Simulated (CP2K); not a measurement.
# SiH4O3 (SMILES O[SiH](O)O) at GFN1-xTB

What is the vertical electron affinity of SiH4O3 at GFN1-xTB? 

The calculation is run with CP2K 2026.2.

3 further runs of the same task are left out: 1 that didn't finish, 2 set aside as unsound or not needed. Runs told in other sessions of the task aren't counted.

**1. The system as given**

The species is SiH4O3 (8 atoms), meant as a singlet with charge 0. As SMILES, `O[SiH](O)O`. The shape is that of a PBE0-D4/def2-TZVP optimisation. This is one conformer, not always the lowest.

Bond lengths: O1–Si2 1.630 Å, Si2–O3 1.642 Å, Si2–O4 1.633 Å, O1–H5 0.958 Å, Si2–H6 1.476 Å, O3–H7 0.959 Å, O4–H8 0.958 Å. Angles: O1–Si2–O3 114.4°, O1–Si2–O4 109.1°, O3–Si2–O4 105.0°, O1–Si2–H6 104.5°, O3–Si2–H6 110.6°, O4–Si2–H6 113.5°, Si2–O1–H5 117.6°, Si2–O3–H7 117.9°, Si2–O4–H8 116.6°.

**2. The energy at GFN1-xTB**

molecule.pdb reads:

```
HETATM    1 O    MOL A   1       0.058   1.619  -0.225  1.00  0.00           O
HETATM    2 Si   MOL A   1      -0.172   0.083   0.269  1.00  0.00          SI
HETATM    3 O    MOL A   1       1.169  -0.861   0.196  1.00  0.00           O
HETATM    4 O    MOL A   1      -1.251  -0.640  -0.721  1.00  0.00           O
HETATM    5 H    MOL A   1       0.177   1.770  -1.164  1.00  0.00           H
HETATM    6 H    MOL A   1      -0.643   0.209   1.662  1.00  0.00           H
HETATM    7 H    MOL A   1       1.895  -0.655   0.787  1.00  0.00           H
HETATM    8 H    MOL A   1      -1.142  -1.582  -0.860  1.00  0.00           H
END
```

mol.inp reads:

```
&GLOBAL
  PROJECT_NAME mol
  RUN_TYPE ENERGY
  PRINT_LEVEL MEDIUM
&END GLOBAL

&FORCE_EVAL
  METHOD Quickstep
  &DFT
    # Quickstep
    &QS
      METHOD XTB
      EPS_DEFAULT 1.0E-10
      &XTB
        GFN_TYPE 1
        CHECK_ATOMIC_CHARGES F
      &END XTB
    &END QS
    &POISSON
      PERIODIC NONE
      POISSON_SOLVER ANALYTIC
    &END POISSON
    &SCF
      SCF_GUESS ATOMIC
      EPS_SCF 1.0E-07
      MAX_SCF 150
      &DIAGONALIZATION
        ALGORITHM STANDARD
      &END DIAGONALIZATION
      &MIXING
        METHOD BROYDEN_MIXING
        ALPHA 0.4
        NBUFFER 8
      &END MIXING
    &END SCF
    &PRINT
      &MOMENTS
        PERIODIC F
        REFERENCE COM
        MAX_MOMENT 1
      &END MOMENTS
      &MO ON
        ENERGIES T
        OCCUPATION_NUMBERS T
        NDIGITS 6
        &EACH
          QS_SCF 0
        &END EACH
        ADD_LAST NUMERIC
      &END MO
      &HIRSHFELD OFF
      &END HIRSHFELD
    &END PRINT
  &END DFT
  &SUBSYS
    &CELL
      ABC 19.1 19.4 18.8
      PERIODIC NONE
    &END CELL
    &TOPOLOGY
      COORD_FILE_NAME molecule.pdb
      COORD_FILE_FORMAT PDB
      CONN_FILE_FORMAT OFF
      &CENTER_COORDINATES
      &END CENTER_COORDINATES
    &END TOPOLOGY
  &END SUBSYS
&END FORCE_EVAL
```

Launch:

```bash
$ OMP_NUM_THREADS=1 cp2k.psmp -i mol.inp > mol.out 2>&1
```

Log, shortened:

```text
CP2K| version string:                                       CP2K version 2026.2
[...]
 GLOBAL| Method name                                                        CP2K
[...]
 GLOBAL| Run type                                                         ENERGY
[...]
                             - Atoms:                                          8
[...]
                             - Spherical basis functions:                     29
[...]
 Number of electrons:                                                         26
[...]
     1 NoMix/Diag. 0.40E+00    0.0     1.14273002       -18.0247463346 -1.80E+01
[...]
    55 Broy./Diag. 0.40E+00    0.0     0.00000005       -18.3291198152 -3.48E-08
  *** SCF run converged in    55 steps ***
[...]
 TB_DIPOLE| Moment [Debye]          1.20964120      -0.86214800      -0.01471964
 TB_DIPOLE| Derivative [a.u.]       0.00000000       0.00000000       0.00000000
[...]
 ENERGY| Total FORCE_EVAL ( QS ) energy [hartree]            -18.329119815222857
[...]
```

It took 0.24 s on 1 thread of Arm Neoverse V2, shared host.

**3. The doublet anion at the same level**

molecule.pdb is that of step 2.

job.inp reads:

```
&GLOBAL
  PROJECT_NAME job
  RUN_TYPE ENERGY
  PRINT_LEVEL MEDIUM
&END
&FORCE_EVAL
  METHOD Quickstep
  &DFT
    CHARGE -1
    MULTIPLICITY 2
    LSD T
    &QS
      METHOD XTB
      EPS_DEFAULT 1.0E-10
      &XTB
        GFN_TYPE 1
        CHECK_ATOMIC_CHARGES F
      &END
    &END
    &POISSON
      PERIODIC NONE
      POISSON_SOLVER ANALYTIC
    &END
    ! self-consistent field
    &SCF
      SCF_GUESS ATOMIC
      EPS_SCF 1.0E-07
      MAX_SCF 40
      &OT
        MINIMIZER CG
        PRECONDITIONER FULL_SINGLE_INVERSE
      &END
      &OUTER_SCF
        EPS_SCF 1.0E-07
        MAX_SCF 10
      &END
    &END
    &PRINT
      &MOMENTS
        PERIODIC F
        REFERENCE COM
        MAX_MOMENT 1
      &END
      &MO_CUBES
        NLUMO 3
        NHOMO -1
        WRITE_CUBE F
      &END
      &HIRSHFELD OFF
      &END
    &END
  &END
  &SUBSYS
    ! box in angstrom
    &CELL
      ABC 19.1 19.4 18.8
      PERIODIC NONE
    &END
    &TOPOLOGY
      COORD_FILE_NAME molecule.pdb
      COORD_FILE_FORMAT PDB
      CONN_FILE_FORMAT OFF
      &CENTER_COORDINATES
      &END
    &END
  &END
&END
```

Launch:

```bash
$ OMP_NUM_THREADS=1 cp2k.psmp -i job.inp > job.out 2>&1
```

Log, shortened:

```text
CP2K| version string:                                       CP2K version 2026.2
[...]
 GLOBAL| Method name                                                        CP2K
[...]
 GLOBAL| Run type                                                         ENERGY
[...]
                             - Atoms:                                          8
[...]
                             - Spherical basis functions:                     29
[...]
 Number of electrons:                                                         14
[...]
     1 OT CG       0.80E-01    0.0     0.10669063       -18.0445425638 -1.80E+01
[...]
    38 OT CG       0.15E+00    0.0     0.00000006       -18.3350251809 -6.15E-13
  *** SCF run converged in    38 steps ***
[...]
 TB_DIPOLE| Moment [Debye]         -0.12537067      -0.23933936       0.15565970
 TB_DIPOLE| Derivative [a.u.]       0.00000000       0.00000000       0.00000000
[...]
 ENERGY| Total FORCE_EVAL ( QS ) energy [hartree]            -18.335025180870609
[...]
```

Wall time 0.76 s (1 thread of Arm Neoverse V2, shared host).

**4. What came out**

At GFN1-xTB:

| quantity | value |
| --- | --- |
| singlet SiH4O3: total energy | -18.32912 Eh |
| singlet SiH4O3: dipole moment (from atomic charges alone) | 1.49 D |
| singlet SiH4O3: HOMO energy | -12.27 eV |
| singlet SiH4O3: dispersion energy | -4.92 kJ/mol |
| doublet anion: total energy | -18.33503 Eh |
| doublet anion: HOMO energy (highest over α and β) | 2.96 eV |
| doublet anion: dispersion energy | -4.92 kJ/mol |
| vertical electron affinity (to the doublet anion) | 0.161 eV |

In words: At fixed nuclei the extra electron is bound by 0.16 eV (3.7 kcal/mol). A minimal valence basis can't be trusted even for the sign of an electron affinity. No empirical shift is applied, and without it xTB methods put this difference several eV too high. The dipole (singlet SiH4O3) comes from point charges on the atoms alone, without atomic dipoles, so it is partial. The HOMO (doublet anion) lies at positive energy, 2.96 eV: the electron is unbound at this level or held by a compact basis; values depend on the basis.
